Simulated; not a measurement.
# TmH: from a guess to a relaxed structure, part 3 of 3

Where does this trial cell of TmH go when cell and atoms are let free?

DFT PBE, scalar-relativistic, plane waves, PAW; 4f electrons in the core of a trivalent norm-conserving potential.

### Step 5. Changed: xc_grid 1, chi_scale 0.3

input.yaml

```yaml
crystal:
  lattice:
    - [0.0, 3.4011618979, 3.4011618979]
    - [3.4011618979, 0.0, 3.4011618979]
    - [3.4011618979, 3.4011618979, 0.0]
  atoms:
    - { symbol: Tm, position: [0.25, 0.25, 0.25] }
    - { symbol: Tm, position: [0.0, 0.0, 0.0] }
    - { symbol: H, position: [0.5, 0.5, 0.5] }
    - { symbol: H, position: [0.75, 0.75, 0.75] }
basis:
  ecutwfc: 690
  xc_grid: 1
kpoints:
  mp_grid: { grid: [12, 12, 12] }
hamiltonian:
  xc: pbe
  pseudopotentials:
    kind: paw
    paw: { Tm: "pseudopotentials/pbe/nc/lanthanide_3plus/Tm.nc.paw" }
scf:
  occupations: { method: gaussian, width: 0.1 }
  initial_density: { chi_scale: 0.3 }
output:
  forces: true
  eigenvalues: true
  stress: true
```

On the command line:

```sh
dft run input.yaml --threads 1 --pin off --max-ram 2560MiB --backend cpu --events-out ev --progress --plain --runs-dir out
```

What it wrote, cut to the lines that bear on the results:

```text
Warning: RAYON_NUM_THREADS=1 ignored (pool sized by the plan → 1); use --threads N
Tm: read from a norm-conserving record beside PAW files; such a site has no one-centre terms, and under a hybrid no exact exchange with its core (scaled_semilocal), whatever hamiltonian.pseudopotentials.frozen_core_exchange says
[...]
Pseudopotentials: kind: paw
Pseudopotential: Tm, nc, valence charge 11, recommended cutoff 680.284656 eV (normal), <dir>
[...]
  atom   4  H     -0.00000000     0.00000000     0.00000000
[...]
--- Stress (GPa, compression-positive) ---
        0.038481       0.000000      -0.000000
       -0.000000       0.038481       0.000000
        0.000000       0.000000       0.038481
  P = ⅓ Tr σ = 0.0385 GPa (0.385 kbar)
--- Band table (eV; the first three rows and the last of 72) ---
  k-point 0: bands = ["-45.8874", "-45.6829", "-18.9608", "-18.9608", "-18.9608", "-18.3032", "-18.3032", "-18.3032", "1.1913", "6.8614", "7.3844", "7.3844", "7.8643", "7.8643", "7.8643", "9.4441"]
[...]
```

Wall time 21 s (1 thread of AMD EPYC (Zen 3), shared host); peak memory 0.45 GiB.

```tsv
run	ending	energy change	pressure (GPa)	gap (eV)	force (eV/Å)	cycles	time
step 4	converged	0	0.0	0.00	0.00	-	2.7 min
variant	converged	0.0 meV/atom	0.0	0.00	0.00	7	21 s
```

The changed input (numerical grids and start) leaves the energy the same to the digits printed.

### Step 6. Relaxation repeated from the relaxed cell

input.yaml

```yaml
crystal:
  lattice:
    - [0.0, 3.4011618979, 3.4011618979]
    - [3.4011618979, 0.0, 3.4011618979]
    - [3.4011618979, 3.4011618979, 0.0]
  atoms:
    - { symbol: Tm, position: [0.25, 0.25, 0.25] }
    - { symbol: Tm, position: [0.0, 0.0, 0.0] }
    - { symbol: H, position: [0.5, 0.5, 0.5] }
    - { symbol: H, position: [0.75, 0.75, 0.75] }
basis:
  ecutwfc: 690
kpoints:
  mp_grid: { grid: [12, 12, 12] }
hamiltonian:
  xc: pbe
  pseudopotentials:
    kind: paw
    paw: { Tm: "pseudopotentials/pbe/nc/lanthanide_3plus/Tm.nc.paw" }
scf:
  occupations: { method: gaussian, width: 0.1 }
output:
  forces: true
  stress: true
  eigenvalues: true
  write_density: true
  write_potential: true
  elf: true
  volumetric_format: npy
relax:
  adjacent_minimum: "off"
  f_tol: 0.01
  max_steps: 80
  cell: { stress_tol: 0.05 }
```

On the command line:

```sh
dft run input.yaml --threads 1 --pin off --max-ram 2560MiB --backend cpu --events-out ev --progress --plain --runs-dir out
```

What it wrote:

```text
Warning: RAYON_NUM_THREADS=1 ignored (pool sized by the plan → 1); use --threads N
Tm: read from a norm-conserving record beside PAW files; such a site has no one-centre terms, and under a hybrid no exact exchange with its core (scaled_semilocal), whatever hamiltonian.pseudopotentials.frozen_core_exchange says
[... 9 set-up lines as earlier in the session ...]
Crystal: 4 atoms, lattice volume = 78.689 Å³
Basis set: ecut = 690 eV, 3287 PW (Γ), exchange–correlation on 90×90×90 points (8 copies of the dense FFT grid, shifted against one another)
Bands: 16, of which v1, the nominal top of the filled ones, is band 12 counted from 1 (11 counted from 0)
[... 1 set-up line as earlier in the session ...]
Space group: Fd-3m (ITA 227), of the structure as read, at distance tolerance 4.3e-5 Å
k-points: 72 of 1728
[... 7 set-up lines as earlier in the session ...]
SCF iter   1: F=—  HF=-2522.614046 eV  |F-HF|=—  |Δ(HF+E_count)|=         —  Δρ=1.73e-2  dr2=4.58e-1  ethr=3.10e-3  ⟨swp⟩=4.1  Hψ=4902  notcnv=0
preconditioner: auto → Kerker (q_TF=auto, 2.238 Å⁻¹)  [metal: Δε(μ)=0.041 eV  Ē_g=3.278 eV  σ=0.100 eV  W_gap=0.23  n_scr=14 (ndim 8)  ℏωp=11.8 eV  f_vac=0.000  D(μ)=3.77/eV (n_scr^D=26)]
SCF iter   2: F=—  HF=-2522.513411 eV  |F-HF|=—  |Δ(HF+E_count)|=   1.01e-1  Δρ=7.76e-3  dr2=1.01e-1  ethr=1.91e-3  ⟨swp⟩=1.2  Hψ=1742  notcnv=0  defer=1
SCF iter   3: F=—  HF=-2522.491791 eV  |F-HF|=—  |Δ(HF+E_count)|=   2.16e-2  Δρ=2.41e-3  dr2=3.08e-3  ethr=4.21e-4  ⟨swp⟩=2.0  Hψ=1726  notcnv=0  defer=1
SCF iter   4: F=—  HF=-2522.493312 eV  |F-HF|=—  |Δ(HF+E_count)|=   1.52e-3  Δρ=4.15e-4  dr2=1.54e-4  ethr=1.28e-5  ⟨swp⟩=2.5  Hψ=1901  notcnv=0  defer=1
SCF iter   5: F=—  HF=-2522.493312 eV  |F-HF|=—  |Δ(HF+E_count)|=   3.21e-7  Δρ=1.35e-4  dr2=1.25e-5  ethr=6.40e-7  ⟨swp⟩=2.4  Hψ=1974  notcnv=0  defer=1
SCF iter   6: F=—  HF=-2522.493371 eV  |F-HF|=—  |Δ(HF+E_count)|=   5.87e-5  Δρ=3.38e-5  dr2=6.15e-7  ethr=5.20e-8  ⟨swp⟩=2.0  Hψ=1350  notcnv=0  defer=1
SCF iter   7: F=-2522.493371 eV  HF=-2522.493371 eV  |F-HF|=3.27e-9  |Δ(HF+E_count)|=   4.86e-7  Δρ=3.75e-6  dr2=8.55e-9  ethr=4.17e-10  ⟨swp⟩=9.3  Hψ=8132  notcnv=0
SCF 1 converged in 7 iterations: F = -2522.493371 eV  dr2 = 8.55e-9
relax step   1: F+E_penalty+E_count = -2522.49337139 eV  Δ(F+E_penalty+E_count) = +0.000e0 eV  max|allowed force component| = 1.155e-17 eV/Å  Δτ_max = 0.0000 Å  P = +0.038 GPa  Ω = 78.689 Å³  (7 SCF iters, dr2 threshold 1.00e-7 eV, accepted)
[... 2 set-up lines as earlier in the session ...]
iter 1 solved again at ethr=1.17e-7 eV; its pass at ethr=3.10e-3 eV (dr2=2.80e-5 eV) is discarded
SCF iter   1: F=—  HF=-2522.493313 eV  |F-HF|=—  |Δ(HF+E_count)|=         —  Δρ=3.82e-6  dr2=8.95e-9  ethr=1.17e-7  ⟨swp⟩=3.0  Hψ=8875  notcnv=0
eigensolver tolerance schedule: the retry pair's looser diagonalisation over-reported the residual by 3132.31 of it (diagonalisation noise at 0.13 of the residual, at the tolerance the schedule requests for it); recorded, not acted on — ethr = c·dr2/N_el stays at c = 1.0e-1
preconditioner: auto → Kerker (q_TF=auto, 2.238 Å⁻¹)  [metal: Δε(μ)=0.006 eV  Ē_g=3.078 eV  σ=0.100 eV  W_gap=0.04  n_scr=14 (ndim 8)  ℏωp=11.8 eV  f_vac=0.000  D(μ)=4.43/eV (n_scr^D=50)]
SCF iter   2: F=—  HF=-2522.493371 eV  |F-HF|=—  |Δ(HF+E_count)|=   5.83e-5  Δρ=2.19e-6  dr2=2.79e-9  ethr=3.73e-11  ⟨swp⟩=3.3  Hψ=2205  notcnv=0
SCF iter   3: F=—  HF=-2522.493371 eV  |F-HF|=—  |Δ(HF+E_count)|=   2.49e-9  Δρ=4.92e-7  dr2=2.06e-10  ethr=1.16e-11  ⟨swp⟩=2.6  Hψ=1804  notcnv=0
SCF iter   4: F=-2522.493371 eV  HF=-2522.493371 eV  |F-HF|=2.73e-12  |Δ(HF+E_count)|=  1.43e-10  Δρ=9.66e-8  dr2=1.16e-11  ethr=1.00e-12  ⟨swp⟩=6.0  Hψ=5213  notcnv=0
SCF 2 converged in 4 iterations: F = -2522.493371 eV  dr2 = 1.16e-11
relax step   2: F+E_penalty+E_count = -2522.49337140 eV  Δ(F+E_penalty+E_count) = -2.017e-9 eV  max|allowed force component| = 1.274e-17 eV/Å  Δτ_max = 0.0000 Å  P = +0.038 GPa  Ω = 78.689 Å³  stress off target by 3.85e-2 GPa  SCF on the basis re-selected at this cell (its energy is not comparable with the rows above)  (4 SCF iters)
basis re-selected at this cell: Δ(F+E_penalty+E_count) = -2.017e-9 eV, ΔP = -0.000 GPa vs the last step (what re-selecting the basis moved, of the pressure what is left beyond the Pulay correction that the steps carried, after the strain that the cell walked since its last selection, with what the two solves' SCF thresholds leave and, on support functions, any second-order correction that the steps lacked; it is no measure of the basis error at this ecutwfc). This SCF's stress stands 3.85e-2 GPa from its target on what of the cell is left free (relax.cell.stress_tol is 5.00e-2 GPa) and its largest allowed force component is 1.27e-17 eV/Å (relax.f_tol is 1.00e-2 eV/Å): within both
SCF converged after 4 iterations
Free energy (F): -2522.493371 eV
Harris-Foulkes:  -2522.493371 eV  (|F-HF|=2.73e-12)
Internal energy: -2522.471209 eV  (E = F + TS)
E sigma→0 (E₀):  -2522.482290 eV
Entropy (-TS):   -0.022163 eV (-5.541 meV/atom)
Fermi energy:    7.544855 eV
--- Per-component energies (eV) ---
  E_band       = -364.333645
  E_kinetic    = 645.815368
  E_local      = -1478.165253  (includes V_loc(G=0)·N_el)
  E_nonlocal   = -32.468113
  E_hartree    = 470.682640
  E_xc         = -648.338484
  E_vxc        = -439.998767  (∫ρ·V_xc dr)
  E_paw        = -0.714697  (= ΣΔE_a)
  E_vpaw       = -0.882269  (= ΣTr[D̂ρ^β])
  E_aug_tail   = 0.000009  (compensation charges beyond the density's cutoff)
  E_ewald      = -1479.282677
  E_smearing   = -0.022163  (= −TS)
  E_closure    = -0.000000  (closes the sum)
  Σ components = -2522.493371   (vs F -2522.493371, Δ=0.00e0)
--- Forces (eV/Å), atoms counted from 1 ---
  atom   1  Tm    -0.00000000    -0.00000000    -0.00000000
  atom   2  Tm     0.00000000     0.00000000    -0.00000000
  atom   3  H      0.00000000     0.00000000    -0.00000000
  atom   4  H      0.00000000    -0.00000000     0.00000000
  max |Σ_I F_I| component: 1.85e-17 eV/Å
--- Stress (GPa, compression-positive) ---
        0.038487      -0.000000       0.000000
        0.000000       0.038487      -0.000000
        0.000000      -0.000000       0.038487
  P = ⅓ Tr σ = 0.0385 GPa (0.385 kbar)
--- Band table (eV; the first three rows and the last of 72) ---
  k-point 0: bands = ["-45.8874", "-45.6829", "-18.9608", "-18.9608", "-18.9608", "-18.3032", "-18.3032", "-18.3032", "1.1913", "6.8614", "7.3844", "7.3844", "7.8644", "7.8644", "7.8644", "9.4441"]
  k-point 1: bands = ["-45.8849", "-45.6856", "-18.9660", "-18.9660", "-18.9600", "-18.3048", "-18.2974", "-18.2974", "1.2752", "6.6266", "7.2874", "7.2874", "8.0152", "8.0152", "8.1074", "8.5983"]
  k-point 2: bands = ["-45.8775", "-45.6931", "-18.9803", "-18.9803", "-18.9587", "-18.3091", "-18.2823", "-18.2823", "1.5199", "6.2033", "7.1594", "7.1594", "7.7218", "8.2578", "8.2578", "8.5525"]
  k-point 71: bands = ["-45.7858", "-45.7858", "-19.1100", "-19.1100", "-18.6395", "-18.6395", "-18.1497", "-18.1497", "3.9180", "3.9180", "6.5563", "6.5563", "8.4103", "8.4103", "8.4259", "8.4259"]
--- Relaxed structure (1 steps of the walk, 1 accepted, 1 SCFs on fresh bases) ---
  F+E_penalty+E_count = -2522.49337140 eV   max|allowed force component| = 1.274e-17 eV/Å   (the final SCF, on the basis selected at the relaxed cell)
  cell:  # Å, volume = 78.6886 Å³
    - [0.0, 3.4011618979, 3.4011618979]
    - [3.4011618979, 0.0, 3.4011618979]
    - [3.4011618979, 3.4011618979, 0.0]
  atoms:
    - { symbol: Tm, position: [0.25, 0.25, 0.25] }
    - { symbol: Tm, position: [0.0, 0.0, 0.0] }
    - { symbol: H, position: [0.5, 0.5, 0.5] }
    - { symbol: H, position: [0.75, 0.75, 0.75] }
```

Run time: 55 s. Hardware: 1 thread of AMD EPYC (Zen 3), shared host; peak memory 0.5 GiB.

Relaxation path:

| step | energy from step 1 (eV/cell) | largest force component (eV/Å) | pressure (GPa) | volume (Å³) |
| --- | --- | --- | --- | --- |
| 1 | 0.0000 | 0.0000 | 0.04 | 78.69 |
| 2 | 0.0000 | 0.0000 | 0.04 | 78.69 |

Step 1 is the start. Step 2 repeats the geometry before it on a plane-wave basis chosen anew for that cell, so its energy need not be comparable with the rows above.

Lengths and angles in the start's conventional setting:

|  | before | after | change |
| --- | --- | --- | --- |
| a (Å) | 6.802 | 6.802 | 0.0 % |
| b (Å) | 6.802 | 6.802 | 0.0 % |
| c (Å) | 6.802 | 6.802 | 0.0 % |
| volume (Å³/atom) | 19.67 | 19.67 | 0.0 % |
| shortest distance (Å) | 2.945 | 2.945 | 0.0 % |
| space group (0.01 Å) | Fd-3m | Fd-3m | same |

Forces and stress were held to the start's 48 operations: a distortion of lower symmetry was not tested.

Axes a, b and c in the maps are those of this run's conventional cell (a, b, c = 6.802, 6.802, 6.802 Å).

Density in a lattice plane of the grid's cell (edges 6.80 and 6.80 Å, at 0.000 of the third edge), which holds Tm and H.

Ten even steps from ' ' (0.07 e/Å³) to '@' (3.28 e/Å³):
```
%%@@##::              ......              ::##@@
##++::                                      ::++
....                                          ..
                                                
                                                
                                                
                      ......                    
                    ::++##++::                  
....              ::##@@%%@@##::              ..
==::              --@@##--##@@--              ::
....              ::##@@%%@@##::              ..
                    ::++##++::                  
                      ......                    
                                                
                                                
                                                
....                                          ..
##++::                                      ::++
%%@@##::              ......              ::##@@
--##@@--              ::==::              --@@##
```
Columns run along the first of these edges and rows up along the second, over one cell in 24 and 20 even steps from the bottom left corner. Atoms in the plane (fractional): Tm at (0.00, 0.00), Tm at (0.50, 0.50), H at (0.00, 0.50), H at (0.50, 0.00).

ELF in the same plane.

Ten even steps from ' ' (0.04) to '@' (1.00):
```
++##%%++....::::::**@@@@@@@@@@**::::::....++%%##
%%##**::....::::::--**%%@@%%**--::::::....::**##
----......::::....::--======--::....::::......--
......::::::::......::::::::::......::::::::....
..::::::::::..::::::::::..::::::::::..::::::::::
::::::......::::::::..........::::::::......::::
====--::....::::......------......::::....::--==
@@%%**--::::::....::**##%%##**::....::::::--**%%
@@@@@@**::::::....++%%##++##%%++....::::::**@@@@
@@@@@@##--::......**%%--  --%%**......::--##@@@@
@@@@@@**::::::....++%%##++##%%++....::::::**@@@@
@@%%**--::::::....::**##%%##**::....::::::--**%%
====--::....::::......------......::::....::--==
::::::......::::::::..........::::::::......::::
..::::::::::..::::::::::..::::::::::..::::::::::
......::::::::......::::::::::......::::::::....
----......::::....::--======--::....::::......--
%%##**::....::::::--**%%@@%%**--::::::....::**##
++##%%++....::::::**@@@@@@@@@@**::::::....++%%##
  --%%**......::--##@@@@@@@@@@##--::......**%%--
```
Columns run along the first of these edges and rows up along the second, over one cell in 24 and 20 even steps from the bottom left corner. Atoms in the plane (fractional): Tm at (0.00, 0.00), Tm at (0.50, 0.50), H at (0.00, 0.50), H at (0.50, 0.00).

Both are smooth fields of the valence electrons: close to the nuclei they are not physical.

Outside the cores ELF peaks at 1.00 at H.

### Step 7. Results

The summary covers parts 1 to 3. Changes of volume or cell count from the first structure of part 1.

| quantity | value |
| --- | --- |
| symmetry at the end (tolerance 0.05 Å) | space group Fd-3m (No. 227) |
| conventional cell | a = 6.802 Å, b = 6.802 Å, c = 6.802 Å, α = 90.00°, β = 90.00°, γ = 90.00° |
| volume | 19.67 Å³/atom |
| energy over the elements (uncorrected; H, N, O, F and Cl as molecules) | +1.24 eV/atom |
| gap on the mesh | none (metal) |

What this shows: The space group Fd-3m (No. 227) is kept, and the volume per atom grows by 7.2 % from the first guess. With a positive formation energy it can't be a ground state. No finished test with a distortion of lower symmetry is shown, so the end may be a saddle point. The runs treat Tm without spin-orbit coupling. The lanthanide's 4f electrons sit in the core of its potential, so it is trivalent by construction and shows no f bands or moments.

